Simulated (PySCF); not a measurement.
# C5H4N2SSe: vibronic structure

Wanted: vibronic structure for C5H4N2SSe (`CSc1nc[se]c1C#N`).

Programs: PySCF 2.14.0, with routines of our own; each step states its level. All values are computed. Atoms count from 0.

## (1) The starting structure

13 atoms, charge 0, multiplicity 1; geometry from: GFN2-xTB.

## (2) Vibronic structure: TDDFT B3LYP/def2-SVP

Job settings and geometry (Å):

```
{"job": {"kind": "vib", "xc": "B3LYP", "basis": "def2-SVP", "tda": false}, "charge": 0, "multiplicity": 1}
C      2.393993    -0.383450     0.053449
S      1.290761     1.056075    -0.044582
C     -0.250366     0.249308     0.001323
N     -0.303854    -1.090019     0.157474
C     -1.494826    -1.563932     0.175358
Se    -2.882274    -0.318407    -0.014587
C     -1.463295     0.912391    -0.115747
C     -1.644442     2.281831    -0.292530
N     -1.797846     3.410400    -0.442809
H      3.405147     0.010548     0.055649
H      2.191795    -0.929402     0.968692
H      2.231538    -1.017532    -0.811918
H     -1.680718    -2.617326     0.292499
```

Level: TDDFT B3LYP/def2-SVP vertical-gradient vibronic structure (displaced harmonic oscillators, Condon), gas phase.

Started as:

```sh
> OMP_NUM_THREADS=1 python excited_run.py task.json out
```

One launch serves the whole session: the jobs run in the order shown.

Output:

```text
final grid: 59680 points
cycle   1  E = -3101.4778469934  dE =  6.694e-01  |g| = 5.443e-01  |ddm| = 4.850e+00
cycle   2  E = -3101.2030206618  dE =  2.748e-01  |g| = 1.190e+00  |ddm| = 1.768e+00
cycle   3  E = -3101.5471192280  dE = -3.441e-01  |g| = 1.503e-01  |ddm| = 1.251e+00
cycle   4  E = -3101.5507617343  dE = -3.643e-03  |g| = 8.054e-02  |ddm| = 1.949e-01
cycle   5  E = -3101.5521868956  dE = -1.425e-03  |g| = 2.669e-02  |ddm| = 9.729e-02
cycle   6  E = -3101.5523472428  dE = -1.603e-04  |g| = 8.144e-03  |ddm| = 3.194e-02
cycle   7  E = -3101.5523644632  dE = -1.722e-05  |g| = 1.544e-03  |ddm| = 1.031e-02
cycle   8  E = -3101.5523649957  dE = -5.325e-07  |g| = 6.334e-04  |ddm| = 2.674e-03
cycle   9  E = -3101.5523650916  dE = -9.595e-08  |g| = 2.846e-04  |ddm| = 1.213e-03
cycle  10  E = -3101.5523651111  dE = -1.953e-08  |g| = 1.223e-04  |ddm| = 4.831e-04
cycle  11  E = -3101.5523651147  dE = -3.608e-09  |g| = 5.009e-05  |ddm| = 1.714e-04
cycle  12  E = -3101.5523651153  dE = -5.280e-10  |g| = 9.943e-06  |ddm| = 4.382e-05
converged SCF energy = -3101.5523651153

Singlet excitations (eV, f): 3.683 (0.1103)  4.118 (0.0001)  4.672 (0.0000)  5.190 (0.0859)  5.323 (0.0010)  5.616 (0.0014)

State S1  3.6830 eV  f = 0.11027  H->L 0.96
  relaxed dipole 5.511 D, largest gradient of the excitation energy 0.0663 Eh/bohr
  mode    cm-1        S   lambda/meV  Raman
   25   1404.8    0.4778      83.2   1.000
   23   1269.5    0.3201      50.4   0.547
   14    599.3    0.5925      44.0   0.226
   28   1494.0    0.1868      34.6   0.442
    2     95.7    1.3676      16.2   0.013
   20    956.1    0.1047      12.4   0.101
   12    508.6    0.1320       8.3   0.036
   24   1312.6    0.0415       6.7   0.076
    7    265.6    0.2009       6.6   0.015
    5    170.1    0.3000       6.3   0.009
   15    685.3    0.0647       5.5   0.032
   22   1146.2    0.0348       4.9   0.048
  reorganisation energy 0.3013 eV, total S 4.182, 0-0 3.3817 eV
  absorption maximum 3.594 eV, width 0.478 eV

State S4  5.1902 eV  f = 0.08593  H-1->L 0.86
  relaxed dipole 4.268 D, largest gradient of the excitation energy 0.0808 Eh/bohr
  mode    cm-1        S   lambda/meV  Raman
   25   1404.8    0.7151     124.6   1.000
   29   2338.6    0.1828      53.0   0.708
   10    436.6    0.9336      50.5   0.126
   18    851.0    0.4613      48.7   0.237
    7    265.6    1.2588      41.5   0.063
    8    340.6    0.5219      22.0   0.043
   28   1494.0    0.1139      21.1   0.180
   15    685.3    0.2417      20.5   0.080
   14    599.3    0.1642      12.2   0.042
   21   1100.5    0.0794      10.8   0.068
   23   1269.5    0.0665      10.5   0.076
   22   1146.2    0.0442       6.3   0.041
  reorganisation energy 0.4275 eV, total S 5.059, 0-0 4.7627 eV
  absorption maximum 5.111 eV, width 0.574 eV

State T1  2.5457 eV  f = 0.00000  H->L 0.94
  relaxed dipole 4.754 D, largest gradient of the excitation energy 0.0680 Eh/bohr
  mode    cm-1        S   lambda/meV  Raman
   25   1404.8    1.3127     228.6   1.000
   14    599.3    0.6713      49.9   0.093
   12    508.6    0.4609      29.1   0.046
   23   1269.5    0.1166      18.4   0.073
   29   2338.6    0.0407      11.8   0.086
   20    956.1    0.0739       8.8   0.026
    2     95.7    0.6180       7.3   0.002
    5    170.1    0.2756       5.8   0.003
   22   1146.2    0.0277       3.9   0.014
   21   1100.5    0.0257       3.5   0.012
   24   1312.6    0.0126       2.1   0.008
   15    685.3    0.0139       1.2   0.003
  reorganisation energy 0.3753 eV, total S 3.905, 0-0 2.1704 eV
  absorption maximum 2.522 eV, width 0.554 eV
```

It took 59 s on 1 thread of Arm Neoverse V2, shared host; peak memory 0.93 GiB.

## (3) Vibronic structure: B3LYP/cc-pVDZ-PP

The job, as its differences from that of step 2:

```diff
@@ -1,2 +1,2 @@
-{"job": {"kind": "vib", "xc": "B3LYP", "basis": "def2-SVP", "tda": false}, "charge": 0, "multiplicity": 1}
+{"job": {"kind": "vib", "xc": "B3LYP", "basis": "cc-pVDZ-PP", "tda": true, "fwhm_ev": 0.08, "nbright": 3, "scf": {"max_cycle": 66}, "maxiter": 30}, "charge": 0, "multiplicity": 1}
 C      2.393993    -0.383450     0.053449
```

Level: B3LYP/cc-pVDZ-PP.

Output:

```text
KeyError: 'Element c (Z=6) not found in basis cc-pVDZ-PP version 0'
```

It took 0.01 s on 1 thread of Arm Neoverse V2, shared host.

Why it failed: The basis cc-pVDZ-PP has no functions for an element of the molecule, so the input was refused before any integral. The remedy is to choose a basis that covers all elements.

## (4) Summary of results

```
                                                                                      quantity                               value
S1: vertical, reorganisation, 0-0, total S (step 2, TDDFT B3LYP/def2-SVP, modes from GFN2-xTB)            3.68, 0.30, 3.38 eV; 4.2
S4: vertical, reorganisation, 0-0, total S (step 2, TDDFT B3LYP/def2-SVP, modes from GFN2-xTB)            5.19, 0.43, 4.76 eV; 5.1
  T1: vertical, reorganisation, 0-0, total S (step 2, TDA B3LYP/def2-SVP, modes from GFN2-xTB)            2.55, 0.38, 2.17 eV; 3.9
                                                                                          runs  1 failed, 0 ended on unsound input
```

**Reading.** Steps that list no spin-orbit terms leave them out, which matters at and beside the heavy atoms. The vibronic model keeps the ground-state modes (from xTB) and shifts them along the gradient alone, so it can miss much of the relaxation that a full optimisation finds.
